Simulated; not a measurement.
# Zn3BiO: what a guessed cell relaxes into, part 2 of 3

The task: take a trial cell of Zn3BiO to zero force and stress.

DFT PBE, scalar-relativistic, plane waves, PAW.

### 4 Full relaxation

The end of the coarse run is made exact in the group found at a tolerance of 0.06 Å and reduced to its primitive cell.

Contents of input.yaml:

```yaml
crystal:
  lattice:
    - [5.3068618783, 0.0, 0.0]
    - [0.0, 5.3068618783, 0.0]
    - [0.0, 0.0, 5.3068618783]
  atoms:
    - { symbol: Zn, position: [0.0, 0.5, 0.5] }
    - { symbol: Zn, position: [0.5, 0.0, 0.5] }
    - { symbol: Zn, position: [0.5, 0.5, 0.0] }
    - { symbol: Bi, position: [0.5, 0.5, 0.5] }
    - { symbol: O, position: [0.0, 0.0, 0.0] }
basis:
  ecutwfc: 420
kpoints:
  mp_grid: { grid: [8, 8, 8] }
hamiltonian:
  xc: pbe
scf:
  occupations: { method: gaussian, width: 0.1 }
output:
  forces: true
  stress: true
  eigenvalues: true
relax:
  adjacent_minimum: "off"
  f_tol: 0.01
  max_steps: 80
  cell: { stress_tol: 0.05 }
```

Started as:

```sh
> dft run input.yaml --threads 1 --pin off --max-ram 2560MiB --backend cpu --events-out ev --progress --plain --runs-dir out
```

Standard output:

```text
Warning: RAYON_NUM_THREADS=1 ignored (pool sized by the plan → 1); use --threads N
Engine: dft, x86_64-unknown-linux-gnu
Pseudopotentials: kind: paw
Pseudopotential: Zn, paw, valence charge 12, recommended cutoff 420 eV (normal), Zn.paw
Pseudopotential: Bi, paw, valence charge 15, recommended cutoff 420 eV (normal), Bi.paw
Pseudopotential: O, paw, valence charge 6, recommended cutoff 420 eV (normal), O.paw
Functional definition: PBE
  parameter kappa = 0.804
  parameter beta = 0.06672455060314922
  exchange = pbe_x(kappa = kappa, mu = beta*pi^2/3)
  correlation = pbe_c(beta = beta)
Crystal: 5 atoms, lattice volume = 149.456 Å³
Basis set: ecut = 420 eV, 2945 PW (Γ), exchange–correlation on 72×72×72 points (8 copies of the dense FFT grid, shifted against one another)
Bands: 35, of which v1, the nominal top of the filled ones, is band 29 counted from 1 (28 counted from 0)
Symmetry: 48 space group operations
Space group: Pm-3m (ITA 221), of the structure as read, at distance tolerance 5.3e-5 Å
k-points: 35 of 512
Non-local potential: Zn, projectors of the file, l = 0: 2, l = 1: 2, l = 2: 3, l = 3: 1
Non-local potential: Bi, projectors of the file, l = 0: 2, l = 1: 2, l = 2: 2, l = 3: 2
Non-local potential: O, projectors of the file, l = 0: 2, l = 1: 2, l = 2: 1
PAW form: soft (Blöchl's): semilocal exchange-correlation on the pseudo side does not see the compensation charge
PAW one-centre angular grid: Zn, 590 points (default); XC on 64 Gauss nodes
PAW one-centre angular grid: Bi, 590 points (default); XC on 64 Gauss nodes
PAW one-centre angular grid: O, 110 points (default); XC on 64 Gauss nodes
Initial density: superposition of atomic densities (neutral atoms: chi_scale 0, normalization atom), corrected by the library's trained network
Initial wavefunctions: pseudopotential atomic-orbital guess
Functional: x = pbe(κ = 0.804, μ = 0.2195149727645171), c = pbe(β = 0.06672455060314922)
SCF iter   1: F=—  HF=-22914.298854 eV  |F-HF|=—  |Δ(HF+E_count)|=         —  Δρ=2.75e-2  dr2=2.24e0  ethr=1.77e-3  ⟨swp⟩=7.7  Hψ=5609  notcnv=0
preconditioner: auto → LDOS  [metal: Δε(μ)=0.016 eV  Ē_g=12.069 eV  σ=0.100 eV  W_gap=0.09  n_scr=26 (ndim 8)  ℏωp=22.9 eV  f_vac=0.105  D(μ)=11.30/eV (n_scr^D=122)  β→1.0]
SCF iter   2: F=—  HF=-22914.134298 eV  |F-HF|=—  |Δ(HF+E_count)|=   1.65e-1  Δρ=1.22e-2  dr2=4.63e-1  ethr=1.77e-3  ⟨swp⟩=2.0  Hψ=1670  notcnv=0  defer=40
SCF iter   3: F=—  HF=-22914.139008 eV  |F-HF|=—  |Δ(HF+E_count)|=   4.71e-3  Δρ=4.90e-3  dr2=2.81e-2  ethr=8.13e-4  ⟨swp⟩=3.0  Hψ=2073  notcnv=0  defer=41
SCF iter   4: F=—  HF=-22914.126276 eV  |F-HF|=—  |Δ(HF+E_count)|=   1.27e-2  Δρ=1.54e-3  dr2=6.19e-3  ethr=4.93e-5  ⟨swp⟩=2.0  Hψ=2189  notcnv=0  defer=41
SCF iter   5: F=—  HF=-22914.131409 eV  |F-HF|=—  |Δ(HF+E_count)|=   5.13e-3  Δρ=2.56e-3  dr2=1.90e-2  ethr=1.09e-5  ⟨swp⟩=2.5  Hψ=2088  notcnv=0  defer=41  recentre
SCF iter   6: F=—  HF=-22914.130397 eV  |F-HF|=—  |Δ(HF+E_count)|=   1.01e-3  Δρ=9.00e-4  dr2=2.60e-3  ethr=1.09e-5  ⟨swp⟩=2.0  Hψ=1274  notcnv=0  defer=41
SCF iter   7: F=—  HF=-22914.130477 eV  |F-HF|=—  |Δ(HF+E_count)|=   8.00e-5  Δρ=1.70e-4  dr2=9.58e-5  ethr=4.57e-6  ⟨swp⟩=1.0  Hψ=1182  notcnv=0  defer=41
SCF iter   8: F=—  HF=-22914.130434 eV  |F-HF|=—  |Δ(HF+E_count)|=   4.28e-5  Δρ=4.87e-6  dr2=2.69e-8  ethr=1.75e-10  ⟨swp⟩=9.8  Hψ=7229  notcnv=0
SCF iter   9: F=-22914.130434 eV  HF=-22914.130434 eV  |F-HF|=4.96e-8  |Δ(HF+E_count)|=   2.90e-8  Δρ=4.29e-6  dr2=5.46e-8  ethr=4.71e-11  ⟨swp⟩=2.8  Hψ=4585  notcnv=0
SCF 1 converged in 9 iterations: F = -22914.130434 eV  dr2 = 5.46e-8
relax step   1: F+E_penalty+E_count = -22914.13043418 eV  Δ(F+E_penalty+E_count) = +0.000e0 eV  max|allowed force component| = 7.582e-28 eV/Å  Δτ_max = 0.0000 Å  P = +0.904 GPa  Ω = 149.456 Å³  (9 SCF iters, dr2 threshold 1.00e-7 eV, accepted)
Crystal: 5 atoms, lattice volume = 153.648 Å³
Basis set: ecut = 420 eV, 2969 PW (Γ), exchange–correlation on 72×72×72 points (8 copies of the dense FFT grid, shifted against one another)
Initial density: handed on by an earlier stage of this run
Initial wavefunctions: those handed on with the density
iter 1 solved again at ethr=2.51e-5 eV; its pass at ethr=3.10e-3 eV (dr2=1.43e-2 eV) is discarded
SCF iter   1: F=—  HF=-22914.143841 eV  |F-HF|=—  |Δ(HF+E_count)|=         —  Δρ=2.43e-3  dr2=1.42e-2  ethr=2.51e-5  ⟨swp⟩=1.2  Hψ=6032  notcnv=0
preconditioner: auto → LDOS  [metal: Δε(μ)=0.037 eV  Ē_g=11.947 eV  σ=0.100 eV  W_gap=0.20  n_scr=26 (ndim 8)  ℏωp=22.6 eV  f_vac=0.107  D(μ)=5.46/eV (n_scr^D=32)  β→1.0]
SCF iter   2: F=—  HF=-22914.143220 eV  |F-HF|=—  |Δ(HF+E_count)|=   6.22e-4  Δρ=3.10e-4  dr2=9.76e-5  ethr=2.49e-5  ⟨swp⟩=1.0  Hψ=1226  notcnv=0
SCF iter   3: F=—  HF=-22914.143406 eV  |F-HF|=—  |Δ(HF+E_count)|=   1.86e-4  Δρ=4.24e-4  dr2=1.82e-4  ethr=1.71e-7  ⟨swp⟩=2.0  Hψ=2234  notcnv=0
SCF iter   4: F=—  HF=-22914.143314 eV  |F-HF|=—  |Δ(HF+E_count)|=   9.21e-5  Δρ=1.72e-4  dr2=3.41e-5  ethr=1.71e-7  ⟨swp⟩=2.0  Hψ=1922  notcnv=0
SCF iter   5: F=—  HF=-22914.143306 eV  |F-HF|=—  |Δ(HF+E_count)|=   7.77e-6  Δρ=3.46e-5  dr2=1.77e-6  ethr=5.98e-8  ⟨swp⟩=2.8  Hψ=2596  notcnv=0
SCF iter   6: F=-22914.143305 eV  HF=-22914.143305 eV  |F-HF|=1.76e-8  |Δ(HF+E_count)|=   3.31e-7  Δρ=5.14e-6  dr2=2.00e-8  ethr=8.77e-10  ⟨swp⟩=6.7  Hψ=6089  notcnv=0
SCF 2 converged in 6 iterations: F = -22914.143305 eV  dr2 = 2.00e-8
relax step   2: F+E_penalty+E_count = -22914.14330543 eV  Δ(F+E_penalty+E_count) = -1.287e-2 eV  max|allowed force component| = 2.577e-29 eV/Å  Δτ_max = 0.0000 Å  P = +0.334 GPa  Ω = 153.648 Å³  energy of the carried Pulay correction = -3.147e-3 eV  (6 SCF iters, dr2 threshold 5.00e-7 eV, accepted)
Crystal: 5 atoms, lattice volume = 156.214 Å³
iter 1 solved again at ethr=8.40e-6 eV; its pass at ethr=3.10e-3 eV (dr2=4.79e-3 eV) is discarded
SCF iter   1: F=—  HF=-22914.144404 eV  |F-HF|=—  |Δ(HF+E_count)|=         —  Δρ=1.46e-3  dr2=5.33e-3  ethr=8.40e-6  ⟨swp⟩=1.6  Hψ=6074  notcnv=0
preconditioner: auto → LDOS  [metal: Δε(μ)=0.010 eV  Ē_g=11.902 eV  σ=0.100 eV  W_gap=0.06  n_scr=26 (ndim 8)  ℏωp=22.4 eV  f_vac=0.115  D(μ)=6.27/eV (n_scr^D=56)  β→1.0]
SCF iter   2: F=—  HF=-22914.144160 eV  |F-HF|=—  |Δ(HF+E_count)|=   2.44e-4  Δρ=1.86e-4  dr2=4.83e-5  ethr=8.40e-6  ⟨swp⟩=1.0  Hψ=1225  notcnv=0
SCF iter   3: F=—  HF=-22914.144255 eV  |F-HF|=—  |Δ(HF+E_count)|=   9.50e-5  Δρ=1.84e-4  dr2=3.54e-5  ethr=8.47e-8  ⟨swp⟩=2.0  Hψ=2234  notcnv=0
SCF iter   4: F=—  HF=-22914.144240 eV  |F-HF|=—  |Δ(HF+E_count)|=   1.49e-5  Δρ=1.10e-4  dr2=1.36e-5  ethr=6.20e-8  ⟨swp⟩=2.0  Hψ=1916  notcnv=0
SCF iter   5: F=—  HF=-22914.144236 eV  |F-HF|=—  |Δ(HF+E_count)|=   3.89e-6  Δρ=3.13e-5  dr2=1.36e-6  ethr=2.39e-8  ⟨swp⟩=2.0  Hψ=1750  notcnv=0
SCF iter   6: F=-22914.144236 eV  HF=-22914.144236 eV  |F-HF|=4.75e-8  |Δ(HF+E_count)|=   2.49e-7  Δρ=5.38e-6  dr2=3.69e-8  ethr=4.89e-10  ⟨swp⟩=6.3  Hψ=5839  notcnv=0
SCF 3 converged in 6 iterations: F = -22914.144236 eV  dr2 = 3.69e-8
relax step   3: F+E_penalty+E_count = -22914.14423601 eV  Δ(F+E_penalty+E_count) = -9.306e-4 eV  max|allowed force component| = 5.568e-28 eV/Å  Δτ_max = 0.0000 Å  P = +0.022 GPa  Ω = 156.214 Å³  energy of the carried Pulay correction = -5.030e-3 eV  (6 SCF iters, dr2 threshold 2.79e-7 eV, accepted)
Initial wavefunctions: pseudopotential atomic-orbital guess (no wavefunctions were taken with the density)
iter 1 solved again at ethr=6.02e-6 eV; its pass at ethr=3.10e-3 eV (dr2=3.43e-3 eV) is discarded
SCF iter   1: F=—  HF=-22914.141050 eV  |F-HF|=—  |Δ(HF+E_count)|=         —  Δρ=4.24e-4  dr2=7.81e-5  ethr=6.02e-6  ⟨swp⟩=2.4  Hψ=7644  notcnv=0
preconditioner: auto → LDOS  [metal: Δε(μ)=0.017 eV  Ē_g=11.902 eV  σ=0.100 eV  W_gap=0.09  n_scr=26 (ndim 8)  ℏωp=22.4 eV  f_vac=0.116  D(μ)=6.58/eV (n_scr^D=56)  β→1.0]
SCF iter   2: F=—  HF=-22914.150151 eV  |F-HF|=—  |Δ(HF+E_count)|=   9.10e-3  Δρ=2.08e-4  dr2=7.95e-5  ethr=1.37e-7  ⟨swp⟩=2.0  Hψ=2103  notcnv=0
SCF iter   3: F=—  HF=-22914.150111 eV  |F-HF|=—  |Δ(HF+E_count)|=   3.94e-5  Δρ=8.01e-5  dr2=8.77e-6  ethr=1.37e-7  ⟨swp⟩=2.0  Hψ=1763  notcnv=0
SCF iter   4: F=—  HF=-22914.150110 eV  |F-HF|=—  |Δ(HF+E_count)|=   1.53e-6  Δρ=6.15e-5  dr2=6.44e-6  ethr=1.54e-8  ⟨swp⟩=2.0  Hψ=1800  notcnv=0
SCF iter   5: F=—  HF=-22914.150160 eV  |F-HF|=—  |Δ(HF+E_count)|=   5.02e-5  Δρ=8.32e-6  dr2=8.14e-8  ethr=1.13e-8  ⟨swp⟩=2.0  Hψ=1445  notcnv=0
SCF iter   6: F=—  HF=-22914.150140 eV  |F-HF|=—  |Δ(HF+E_count)|=   1.97e-5  Δρ=2.99e-6  dr2=1.87e-8  ethr=1.43e-10  ⟨swp⟩=2.0  Hψ=2063  notcnv=0
SCF iter   7: F=—  HF=-22914.150140 eV  |F-HF|=—  |Δ(HF+E_count)|=   1.97e-9  Δρ=1.33e-6  dr2=3.87e-9  ethr=3.29e-11  ⟨swp⟩=2.0  Hψ=1307  notcnv=0
SCF iter   8: F=—  HF=-22914.150140 eV  |F-HF|=—  |Δ(HF+E_count)|=  1.71e-10  Δρ=2.28e-7  dr2=1.14e-10  ethr=6.78e-12  ⟨swp⟩=2.0  Hψ=1390  notcnv=0
SCF iter   9: F=-22914.150140 eV  HF=-22914.150140 eV  |F-HF|=7.28e-12  |Δ(HF+E_count)|=  3.64e-12  Δρ=2.51e-8  dr2=1.08e-12  ethr=1.00e-12  ⟨swp⟩=5.2  Hψ=4659  notcnv=0
SCF 4 converged in 9 iterations: F = -22914.150140 eV  dr2 = 1.08e-12
relax step   4: F+E_penalty+E_count = -22914.15014015 eV  Δ(F+E_penalty+E_count) = -5.904e-3 eV  max|allowed force component| = 4.528e-28 eV/Å  Δτ_max = 0.0000 Å  P = +0.066 GPa  Ω = 156.214 Å³  stress off target by 6.62e-2 GPa  SCF on the basis re-selected at this cell (its energy is not comparable with the rows above)  (9 SCF iters)
basis re-selected at this cell: Δ(F+E_penalty+E_count) = -5.904e-3 eV, ΔP = +0.045 GPa vs the last step (what re-selecting the basis moved, of the pressure what is left beyond the Pulay correction that the steps carried, after the strain that the cell walked since its last selection, with what the two solves' SCF thresholds leave and, on support functions, any second-order correction that the steps lacked; it is no measure of the basis error at this ecutwfc). This SCF's stress stands 6.62e-2 GPa from its target on what of the cell is left free (relax.cell.stress_tol is 5.00e-2 GPa) and its largest allowed force component is 4.53e-28 eV/Å (relax.f_tol is 1.00e-2 eV/Å): not within both, so this SCF does not close the relaxation
Crystal: 5 atoms, lattice volume = 156.768 Å³
Basis set: ecut = 420 eV, 3071 PW (Γ), exchange–correlation on 72×72×72 points (8 copies of the dense FFT grid, shifted against one another)
iter 1 solved again at ethr=4.30e-7 eV; its pass at ethr=3.10e-3 eV (dr2=2.45e-4 eV) is discarded
SCF iter   1: F=—  HF=-22914.149806 eV  |F-HF|=—  |Δ(HF+E_count)|=         —  Δρ=3.18e-4  dr2=2.51e-4  ethr=4.30e-7  ⟨swp⟩=2.1  Hψ=5860  notcnv=0
preconditioner: auto → LDOS  [metal: Δε(μ)=0.017 eV  Ē_g=11.891 eV  σ=0.100 eV  W_gap=0.09  n_scr=26 (ndim 8)  ℏωp=22.4 eV  f_vac=0.116  D(μ)=6.65/eV (n_scr^D=56)  β→1.0]
SCF iter   2: F=—  HF=-22914.149795 eV  |F-HF|=—  |Δ(HF+E_count)|=   1.10e-5  Δρ=4.41e-5  dr2=3.11e-6  ethr=4.30e-7  ⟨swp⟩=1.0  Hψ=1225  notcnv=0
SCF iter   3: F=—  HF=-22914.149857 eV  |F-HF|=—  |Δ(HF+E_count)|=   6.17e-5  Δρ=4.68e-5  dr2=2.29e-6  ethr=5.45e-9  ⟨swp⟩=2.0  Hψ=2231  notcnv=0
SCF iter   4: F=—  HF=-22914.149856 eV  |F-HF|=—  |Δ(HF+E_count)|=   1.05e-6  Δρ=2.26e-5  dr2=5.70e-7  ethr=4.02e-9  ⟨swp⟩=2.0  Hψ=1903  notcnv=0
SCF iter   5: F=—  HF=-22914.149856 eV  |F-HF|=—  |Δ(HF+E_count)|=   1.65e-7  Δρ=4.20e-6  dr2=2.90e-8  ethr=1.00e-9  ⟨swp⟩=2.9  Hψ=2617  notcnv=0
SCF iter   6: F=-22914.149856 eV  HF=-22914.149856 eV  |F-HF|=6.55e-11  |Δ(HF+E_count)|=   1.06e-9  Δρ=6.45e-7  dr2=3.51e-10  ethr=1.92e-11  ⟨swp⟩=5.7  Hψ=5097  notcnv=0
SCF 5 converged in 6 iterations: F = -22914.149856 eV  dr2 = 3.51e-10
relax step   5: F+E_penalty+E_count = -22914.14985552 eV  Δ(F+E_penalty+E_count) = +2.846e-4 eV  max|allowed force component| = 1.977e-29 eV/Å  Δτ_max = 0.0000 Å  P = +0.005 GPa  Ω = 156.768 Å³  energy of the carried Pulay correction = -4.070e-4 eV  (6 SCF iters, dr2 threshold 1.10e-8 eV, accepted)
Basis set: ecut = 420 eV, 3071 PW (Γ), exchange–correlation on 80×80×80 points (8 copies of the dense FFT grid, shifted against one another)
iter 1 solved again at ethr=4.85e-6 eV; its pass at ethr=3.10e-3 eV (dr2=2.77e-3 eV) is discarded
SCF iter   1: F=—  HF=-22914.147573 eV  |F-HF|=—  |Δ(HF+E_count)|=         —  Δρ=1.87e-4  dr2=4.61e-6  ethr=4.85e-6  ⟨swp⟩=2.6  Hψ=7852  notcnv=0
eigensolver tolerance schedule: the retry pair's looser diagonalisation over-reported the residual by 598.62 of it (diagonalisation noise at 15.33 of the residual, at the tolerance the schedule requests for it); recorded, not acted on — ethr = c·dr2/N_el stays at c = 1.0e-1
preconditioner: auto → LDOS  [metal: Δε(μ)=0.018 eV  Ē_g=11.891 eV  σ=0.100 eV  W_gap=0.10  n_scr=26 (ndim 8)  ℏωp=22.4 eV  f_vac=0.119  D(μ)=6.72/eV (n_scr^D=56)  β→1.0]
SCF iter   2: F=—  HF=-22914.150311 eV  |F-HF|=—  |Δ(HF+E_count)|=   2.74e-3  Δρ=3.50e-5  dr2=2.46e-6  ethr=8.09e-9  ⟨swp⟩=2.9  Hψ=2716  notcnv=0
SCF iter   3: F=—  HF=-22914.150308 eV  |F-HF|=—  |Δ(HF+E_count)|=   2.82e-6  Δρ=1.37e-5  dr2=3.64e-7  ethr=4.32e-9  ⟨swp⟩=2.0  Hψ=1350  notcnv=0
SCF iter   4: F=—  HF=-22914.150311 eV  |F-HF|=—  |Δ(HF+E_count)|=   3.20e-6  Δρ=1.21e-5  dr2=1.73e-7  ethr=6.39e-10  ⟨swp⟩=2.0  Hψ=1987  notcnv=0
SCF iter   5: F=—  HF=-22914.150311 eV  |F-HF|=—  |Δ(HF+E_count)|=   7.24e-8  Δρ=1.35e-6  dr2=2.70e-9  ethr=3.03e-10  ⟨swp⟩=2.0  Hψ=1794  notcnv=0
SCF iter   6: F=—  HF=-22914.150311 eV  |F-HF|=—  |Δ(HF+E_count)|=   2.43e-8  Δρ=6.68e-7  dr2=8.29e-10  ethr=4.74e-12  ⟨swp⟩=2.0  Hψ=2025  notcnv=0
SCF iter   7: F=—  HF=-22914.150311 eV  |F-HF|=—  |Δ(HF+E_count)|=   3.58e-9  Δρ=1.47e-7  dr2=5.85e-11  ethr=1.45e-12  ⟨swp⟩=2.0  Hψ=2060  notcnv=0
SCF iter   8: F=-22914.150311 eV  HF=-22914.150311 eV  |F-HF|=3.64e-12  |Δ(HF+E_count)|=  3.64e-12  Δρ=5.95e-8  dr2=1.04e-11  ethr=1.00e-12  ⟨swp⟩=5.0  Hψ=4966  notcnv=0
SCF 6 converged in 8 iterations: F = -22914.150311 eV  dr2 = 1.04e-11
relax step   6: F+E_penalty+E_count = -22914.15031092 eV  Δ(F+E_penalty+E_count) = -4.554e-4 eV  max|allowed force component| = 1.772e-29 eV/Å  Δτ_max = 0.0000 Å  P = +0.006 GPa  Ω = 156.768 Å³  stress off target by 5.96e-3 GPa  SCF on the basis re-selected at this cell (its energy is not comparable with the rows above)  (8 SCF iters)
basis re-selected at this cell: Δ(F+E_penalty+E_count) = -4.554e-4 eV, ΔP = +0.001 GPa vs the last step (what re-selecting the basis moved, of the pressure what is left beyond the Pulay correction that the steps carried, after the strain that the cell walked since its last selection, with what the two solves' SCF thresholds leave and, on support functions, any second-order correction that the steps lacked; it is no measure of the basis error at this ecutwfc). The dense FFT grid was sized anew with the basis: this SCF ran on 40×40×40 points, the steps before it on 36×36×36, so part of this shift can come from that change (see relax.cell in the input reference). This SCF's stress stands 5.96e-3 GPa from its target on what of the cell is left free (relax.cell.stress_tol is 5.00e-2 GPa) and its largest allowed force component is 1.77e-29 eV/Å (relax.f_tol is 1.00e-2 eV/Å): within both
SCF converged after 8 iterations
Free energy (F): -22914.150311 eV
Harris-Foulkes:  -22914.150311 eV  (|F-HF|=3.64e-12)
Internal energy: -22914.116711 eV  (E = F + TS)
E sigma→0 (E₀):  -22914.133511 eV
Entropy (-TS):   -0.033600 eV (-6.720 meV/atom)
Fermi energy:    3.296295 eV
--- Per-component energies (eV) ---
  E_band       = -325.038497
  E_kinetic    = 858.785492
  E_local      = -8910.465877  (includes V_loc(G=0)·N_el)
  E_nonlocal   = 2447.626149
  E_hartree    = 3584.386195
  E_xc         = -628.587056
  E_vxc        = -382.663263  (∫ρ·V_xc dr)
  E_paw        = -16301.242719  (= ΣΔE_a)
  E_vpaw       = -1507.094063  (= ΣTr[D̂ρ^β])
  E_aug_tail   = 0.000717  (compensation charges beyond the density's cutoff)
  E_ewald      = -3964.619613
  E_smearing   = -0.033600  (= −TS)
  E_closure    = 0.000000  (closes the sum)
  Σ components = -22914.150311   (vs F -22914.150311, Δ=0.00e0)
--- Forces (eV/Å), atoms counted from 1 ---
  atom   1  Zn    -0.00000000     0.00000000     0.00000000
  atom   2  Zn     0.00000000    -0.00000000     0.00000000
  atom   3  Zn     0.00000000    -0.00000000    -0.00000000
  atom   4  Bi     0.00000000     0.00000000     0.00000000
  atom   5  O      0.00000000     0.00000000     0.00000000
  max |Σ_I F_I| component: 2.71e-29 eV/Å
--- Stress (GPa, compression-positive) ---
        0.005965       0.000000       0.000000
        0.000000       0.005965      -0.000000
        0.000000      -0.000000       0.005965
  P = ⅓ Tr σ = 0.0060 GPa (0.060 kbar)
--- Band table (eV; the first three rows and the last of 35) ---
  k-point 0: bands = ["-19.5700", "-19.5700", "-19.4943", "-19.4943", "-19.4943", "-11.3604", "-8.5498", "-3.7266", "-3.7266", "-3.7266", "-3.6638", "-3.6638", "-3.6103", "-3.6103", "-3.5740", "-3.5740", "-3.5740", "-3.5636", "-3.5636", "-3.5636", "-3.5274", "-3.3346", "0.6511", "0.6511", "0.6511", "1.9462", "1.9462", "2.0163", "3.2104", "3.2104", "3.2104", "8.1300", "8.1300", "8.1300", "8.3442"]
  k-point 1: bands = ["-19.5700", "-19.5687", "-19.4943", "-19.4942", "-19.4942", "-11.3600", "-8.5244", "-3.7260", "-3.7241", "-3.7241", "-3.6955", "-3.6638", "-3.6096", "-3.6072", "-3.5836", "-3.5836", "-3.5740", "-3.5641", "-3.5639", "-3.5639", "-3.5299", "-3.3496", "0.0479", "0.6912", "0.6912", "1.9453", "1.9633", "2.7848", "3.2017", "3.2017", "3.3554", "7.8638", "7.8638", "7.8971", "8.0947"]
  k-point 2: bands = ["-19.5700", "-19.5655", "-19.4943", "-19.4940", "-19.4940", "-11.3589", "-8.4603", "-3.7922", "-3.7248", "-3.7166", "-3.7166", "-3.6635", "-3.6087", "-3.6087", "-3.6080", "-3.5989", "-3.5740", "-3.5654", "-3.5645", "-3.5645", "-3.5367", "-3.3780", "-0.6528", "0.7924", "0.7924", "1.8461", "2.0060", "3.1755", "3.1755", "3.3652", "4.4832", "7.3287", "7.3287", "7.4517", "7.6077"]
  k-point 34: bands = ["-19.5562", "-19.5562", "-19.4933", "-19.4933", "-19.4933", "-11.3541", "-7.9292", "-4.0648", "-4.0648", "-4.0648", "-3.6693", "-3.6693", "-3.6693", "-3.6619", "-3.6619", "-3.6619", "-3.6056", "-3.5498", "-3.5498", "-3.5479", "-3.5479", "-3.5479", "-0.7536", "-0.7536", "-0.7536", "2.7217", "2.7217", "2.7217", "5.1855", "5.1855", "5.1855", "8.2229", "8.2229", "8.2229", "8.7034"]
--- Relaxed structure (4 steps of the walk, 4 accepted, 2 SCFs on fresh bases) ---
  F+E_penalty+E_count = -22914.15031092 eV   max|allowed force component| = 1.772e-29 eV/Å   (the final SCF, on the basis selected at the relaxed cell)
  cell:  # Å, volume = 156.7680 Å³
    - [5.392032228717655, 1.2498482868262999e-33, -5.617295671129438e-34]
    - [-4.192909983093044e-34, 5.392032228717655, 0.0]
    - [-4.814824860968089e-35, 0.0, 5.392032228717655]
  atoms:
    - { symbol: Zn, position: [-3.871073566764685e-35, 0.5, 0.5] }
    - { symbol: Zn, position: [0.5, 1.5726236364592196e-35, 0.5] }
    - { symbol: Zn, position: [0.5, 0.5, 2.288421144780938e-46] }
    - { symbol: Bi, position: [0.5, 0.5, 0.5] }
    - { symbol: O, position: [6.653407705406653e-36, 3.6291314711082224e-36, 9.072828672234213e-36] }
```

Run time: 3.8 min. Hardware: 1 thread of Intel Xeon at 2.50GHz (Skylake/Cascade Lake), shared host; peak memory 0.52 GiB.

Step by step:

```
step  energy from step 1 (eV/cell)  largest force component (eV/Å)  pressure (GPa)  volume (Å³)
   1                        0.0000                          0.0000            0.90       149.46
   2                       -0.0129                          0.0000            0.33       153.65
   3                       -0.0138                          0.0000            0.02       156.21
   4                       -0.0197                          0.0000            0.07       156.21
   5                       -0.0194                          0.0000            0.00       156.77
   6                       -0.0199                          0.0000            0.01       156.77
```

Step 1 is the start. Steps 4, 6 each repeat the geometry before them on a plane-wave basis chosen anew, so the energy can jump there without any move.

|  | before | after | change |
| --- | --- | --- | --- |
| a (Å) | 5.307 | 5.392 | +1.6 % |
| b (Å) | 5.307 | 5.392 | +1.6 % |
| c (Å) | 5.307 | 5.392 | +1.6 % |
| volume (Å³/atom) | 29.89 | 31.35 | +4.9 % |
| shortest distance (Å) | 2.653 | 2.696 | +1.6 % |
| space group (0.01 Å) | Pm-3m | Pm-3m | same |

The run keeps the 48 symmetry operations of the start, so it could not have lowered the symmetry.

(Part 2 of 3 ends here.)
